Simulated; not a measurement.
# V2F: one candidate structure

Aim: relax V2F from this start, cubic Laves (C15) type (Fd-3m, No. 227), and see where it ends.

Computed with an electronic-structure code (DFT PBE, scalar-relativistic, plane waves, PAW, unless a step's input says otherwise).

## 1. The system as given

The structure is cubic, space group Fd-3m (No. 227). The conventional cell has a = 6.648 Å, b = 6.648 Å, c = 6.648 Å, α = 90.00°, β = 90.00°, γ = 90.00°. V (site symmetry -3m) is surrounded by 6 V at 2.35 Å and 6 F at 2.76 Å. Around F (site symmetry -43m) lie 12 V at 2.76 Å.

As a file:

```cif
data_structure
_symmetry_space_group_name_H-M 'P 1'
_symmetry_Int_Tables_number 1
_cell_length_a 4.7009
_cell_length_b 4.7009
_cell_length_c 4.7009
_cell_angle_alpha 60.000
_cell_angle_beta 60.000
_cell_angle_gamma 60.000
_cell_volume 73.46
loop_
_atom_site_label
_atom_site_type_symbol
_atom_site_fract_x
_atom_site_fract_y
_atom_site_fract_z
_atom_site_occupancy
V1 V 0.62500 0.62500 0.62500 1
V2 V 0.12500 0.62500 0.62500 1
V3 V 0.62500 0.62500 0.12500 1
V4 V 0.62500 0.12500 0.62500 1
F1 F 0.00000 0.00000 0.00000 1
F2 F 0.25000 0.25000 0.25000 1
```

## 2. Quick check of gap, pressure and forces

Contents of input.yaml:

```yaml
crystal:
  lattice:
    - [0.0, 3.3240334003, 3.3240334003]
    - [3.3240334003, 0.0, 3.3240334003]
    - [3.3240334003, 3.3240334003, 0.0]
  atoms:
    - { symbol: V, position: [0.625, 0.625, 0.625], spin: 2.0 }
    - { symbol: V, position: [0.125, 0.625, 0.625], spin: 2.0 }
    - { symbol: V, position: [0.625, 0.625, 0.125], spin: 2.0 }
    - { symbol: V, position: [0.625, 0.125, 0.625], spin: 2.0 }
    - { symbol: F, position: [0.0, 0.0, 0.0] }
    - { symbol: F, position: [0.25, 0.25, 0.25] }
basis:
  ecutwfc: 420
kpoints:
  mp_grid: { grid: [6, 6, 6] }
hamiltonian:
  xc: pbe
scf:
  occupations: { method: gaussian, width: 0.1 }
  lower_state_search: "off"
output:
  forces: true
  stress: true
  eigenvalues: true
  populations: true
magnetization:
  spin_polarized: true
```

On the command line:

```console
$ dft run input.yaml --threads 1 --pin off --max-ram 2560MiB --backend cpu --events-out ev --progress --plain --runs-dir out
```

Log, shortened:

```text
Warning: RAYON_NUM_THREADS=1 ignored (pool sized by the plan → 1); use --threads N
[...]
Pseudopotentials: kind: paw
Pseudopotential: V, paw, valence charge 13, recommended cutoff 420 eV (normal), V.paw
Pseudopotential: F, paw, valence charge 7, recommended cutoff 420 eV (normal), F.paw
Functional definition: PBE
[...]
Crystal: 6 atoms, lattice volume = 73.456 Å³
Basis set: ecut = 420 eV, 1459 PW (Γ), exchange–correlation on 64×64×64 points (8 copies of the dense FFT grid, shifted against one another)
Bands: 45, of which v1, the nominal top of the filled ones, is band 33 counted from 1 (32 counted from 0)
Symmetry: 48 space group operations
Space group: Fd-3m (ITA 227), of the structure as read, at distance tolerance 4.2e-5 Å
Magnetic group: BNS 227.128 (UNI 1630), of the structure as read, at distance tolerance 4.2e-5 Å
k-points: 16 of 216
[...]
WARN: the starting moments were not kept: the SCF closed with an absolute magnetisation of 9.9e-5 μB, where they sum to 8 μB in size (4 sites). That is at most 0.1 of that sum. Measured as dr2_m measures the in/out step, that magnetisation stands 1.4e-9 eV from none, at or under the [...]
--- Forces (eV/Å), atoms counted from 1 ---
  atom   1  V      0.00000000    -0.00000000    -0.00000000
  atom   2  V      0.00000000    -0.00000000     0.00000000
  atom   3  V      0.00000000    -0.00000000    -0.00000000
  atom   4  V      0.00000000     0.00000000    -0.00000000
  atom   5  F      0.00000000    -0.00000000     0.00000000
  atom   6  F     -0.00000000     0.00000000    -0.00000000
[...]
--- Stress (GPa, compression-positive) ---
       17.788734       0.000000      -0.000000
        0.000000      17.788734       0.000000
       -0.000000       0.000000      17.788734
  P = ⅓ Tr σ = 17.7887 GPa (177.887 kbar)
--- Band table (eV; the first three rows and the last of 32) ---
[...]
--- Löwdin populations: 6 sites ---
  site symbol       q [e]    m [muB]
     0      V     12.6622     0.0000
     1      V     12.6622     0.0000
     2      V     12.6622     0.0000
     3      V     12.6622     0.0000
     4      F      7.5422     0.0000
     5      F      7.5422     0.0000
  spilling = 0.004042 (of n_electrons = 66.000000)
```

It took 33 s on 1 thread of Intel Xeon Platinum 8259CL at 2.50GHz (Skylake/Cascade Lake), shared host; peak memory 0.45 GiB.

By site:

```tsv
atom	Löwdin electrons
V1	12.66
V2	12.66
V3	12.66
V4	12.66
F5	7.54
F6	7.54
```

The Löwdin counts miss 0.27 of the 66 electrons, which the atomic orbitals do not span, so they are no charges.

From the probe: pressure 17.8 GPa, largest force 0.00 eV/Å, gap on this mesh none (metal). Stress or forces are large, so a loose relaxation on a coarse mesh comes first.

(Part 1 of 4 ends here.)
